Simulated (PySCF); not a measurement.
# C3H6B2: the cost of one run

Programs: PySCF 2.14.0, with density-fitted response routines of our own. Each step states its level of theory. These are calculated values for one molecule in the gas phase, unless marked as measured. Atoms count from 0, in the outputs and in this text.

## 1. The molecule as given

11 atoms, charge 0, multiplicity 1; geometry from: GFN2-xTB. The atoms were then displaced at random by about 0.01 Å, so the start is not that level's minimum.

Bonds of the start (Å): B0–B1 1.65, B1–C2 1.56, C2–C3 1.49, C3–C4 1.29, C4–C2 1.52, B0–H5 1.19, B0–H6 1.15, B1–H7 1.18, C2–H8 1.12, C3–H9 1.07, C4–H10 1.06.

## 2. Relaxing the molecule at PBE0-D3(BJ)/def2-SVP

What the job is given:

```
{"job": {"xc": "PBE0", "basis": "def2-SVP", "d3": "d3bj", "grid": 1, "shake": 0.01, "kind": "geom"}, "charge": 0, "multiplicity": 1}
B      2.248570     0.349010     0.133180
B      0.736240     0.025260    -0.438940
C     -0.565120    -0.012390     0.417060
C     -1.878830     0.326460    -0.188960
C     -1.720540    -0.931570     0.038780
H      2.655820     1.471900     0.154900
H      2.979820    -0.450120     0.519630
H      0.583330    -0.207030    -1.584540
H     -0.471990     0.207960     1.514330
H     -2.501420     1.139490    -0.510440
H     -2.027760    -1.944800     0.069060
```

Run with:

```
OMP_NUM_THREADS=1 python probes_run.py task.json out
```

One launch serves the whole session: the jobs run in the order shown.

Q: Estimate the wall time and peak memory of this first job on 1 thread of Arm Neoverse V2, shared host.

About 18 s, with a peak of 0.4 GiB.
